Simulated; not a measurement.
# Si2C: one candidate of a structure search

Aim: relax a trial structure of Si2C and see where it ends, then test the end with a random kick.

Program: an electronic-structure code. Level of theory: DFT PBE, scalar-relativistic, plane waves, PAW. These are calculated values, not measurements.

### Step 1. The system as given

The structure is trigonal, space group P-3m1 (No. 164). Conventional cell: a = 2.409 Å, b = 2.409 Å, c = 16.000 Å, α = 90.00°, β = 90.00°, γ = 120.00°. Si (site symmetry 3m) has 3 C at 1.66 Å as nearest neighbours. C (site symmetry -3m) has 6 Si at 1.66 Å as nearest neighbours.

As a file:

```
CELL_PARAMETERS angstrom
2.40881 0.00000 0.00000
-1.20441 2.08609 0.00000
0.00000 0.00000 16.00000
ATOMIC_POSITIONS crystal
Si 0.33333 0.66667 0.44305
Si 0.66667 0.33333 0.55695
C 0.00000 0.00000 0.50000
```

Recipe of the guess: species swapped into a sheet modelled on a layer of Ti2C, with Si on the Ti sites. The dimensions are guesses.

It is a sheet, periodic along a and b, with vacuum along c; volumes and pressures of the box carry no meaning, and space groups named for it are those of the box.

### Step 2. The guess as it stands, on a coarse mesh

File input.yaml:

```yaml
crystal:
  lattice:
    - [2.40881356, 0.0, 0.0]
    - [-1.20440678, 2.08609374, 0.0]
    - [0.0, 0.0, 16.0]
  atoms:
    - { symbol: Si, position: [0.33333333, 0.66666667, 0.4430482] }
    - { symbol: Si, position: [0.66666667, 0.33333333, 0.5569518] }
    - { symbol: C, position: [0.0, 0.0, 0.5] }
  periodic: [true, true, false]
basis:
  ecutwfc: 420
kpoints:
  mp_grid: { grid: [12, 12, 1] }
hamiltonian:
  xc: pbe
scf:
  occupations: { method: gaussian, width: 0.1 }
  lower_state_search: "off"
output:
  forces: true
  stress: true
  eigenvalues: true
```

The run is started by

```
dft run input.yaml --threads 1 --pin off --max-ram 2048MiB --backend cpu --events-out ev --progress --plain --runs-dir out
```

The program printed, shortened:

```text
[...]
SCF converged after 7 iterations
Free energy (F): -1512.654614 eV
[...]
E sigma→0 (E₀):  -1512.653008 eV
Entropy (-TS):   -0.003212 eV (-1.071 meV/atom)
Fermi energy:    -4.661111 eV
[...]
--- Forces (eV/Å), atoms counted from 1 ---
  atom   1  Si     0.00000000    -0.00000000   -15.95477017
  atom   2  Si     0.00000000     0.00000000    15.95477017
  atom   3  C      0.00000000     0.00000000     0.00000000
[...]
--- 2D stress c σ (N/m, compression-positive) ---
       91.966571      -0.000000       0.000000
       -0.000000      91.966571       0.000000
        0.000000       0.000000       0.000000
  P = ½ c Tr σ = 91.9666 N/m
--- Band table (eV; the first three rows and the last of 19) ---
  k-point 0: bands = ["-29.4566", "-20.4787", "-12.4519", "-8.7174", "-8.7174", "-7.6946", "-1.2624 (-1.2626°)", "-0.3694 (-0.3783°)", "0.4587", "0.7852"]
[...]
  ° read free of the cell's end (the report's vacuum.weakly_bound_levels)
```

Wall time 3 s (1 thread of Intel Xeon Platinum 8488C (Sapphire Rapids), shared host); peak memory 0.42 GiB.

From the probe: largest force 15.95 eV/Å, gap on this mesh none (metal). A guess like this is first relaxed loosely on the coarse mesh.

### Step 3. Spin check on a coarse mesh

Edit input.yaml of step 2 so:

```diff
@@ -8,3 +8,3 @@
     - { symbol: Si, position: [0.66666667, 0.33333333, 0.5569518] }
-    - { symbol: C, position: [0.0, 0.0, 0.5] }
+    - { symbol: C, position: [0.0, 0.0, 0.5], spin: 1.0 }
   periodic: [true, true, false]
@@ -23 +23,4 @@
   eigenvalues: true
+  populations: true
+magnetization:
+  spin_polarized: true
```

The run is started by

```
dft run input.yaml --threads 1 --pin off --max-ram 2048MiB --backend cpu --events-out ev --progress --plain --runs-dir out
```

The program printed, shortened:

```text
[...]
SCF converged after 15 iterations
Magnetization: 0.0000 μB (6.0000 up, 6.0000 down)
Absolute magnetization: 0.0000 μB (∫|ρ↑−ρ↓|, with the PAW one-centre terms)
Spin contamination: 0.0000 ħ² per cell (⟨S²⟩ above its minimum at these occupations)
Per-site moments (μB) at R_I (Å): [(3.1610420500161115e-8, 0.6858506294445419), (3.1610420582299045e-8, 0.685850629444542), (-7.854402362622687e-8, 0.6858506294445419)]
[...]
--- Band table (eV; the first three rows and the last of 38) ---
  k-point 0 ↑: bands = ["-29.4566", "-20.4787", "-12.4520", "-8.7174", "-8.7174", "-7.6946", "-1.2625 (-1.2627°)", "-0.3701 (-0.3791°)", "0.4540", "0.7795", "1.7247"]
[...]
  ° read free of the cell's end (the report's vacuum.weakly_bound_levels)
--- Löwdin populations: 3 sites ---
  site symbol       q [e]    m [muB]
     0     Si      3.1388     0.0000
     1     Si      3.1388     0.0000
     2      C      5.3671    -0.0000
  spilling = 0.029602 (of n_electrons = 12.000000)
```

It took 8.3 s on 1 thread of Intel Xeon Platinum 8488C (Sapphire Rapids), shared host; peak memory 0.45 GiB.

By site:

```tsv
atom	Löwdin electrons
Si1	3.14
Si2	3.14
C3	5.37
```

The Löwdin counts miss 0.36 of the 12 electrons, which the atomic orbitals do not span, so they are no charges.

The same cell is solved with trial moments on C. The largest site moment that stays is 0.00 μB and the cell's total 0.00 μB. The workflow keeps spin only above 0.25 μB on a site, so the next run goes without spin.

(Part 1 of 4 ends here.)
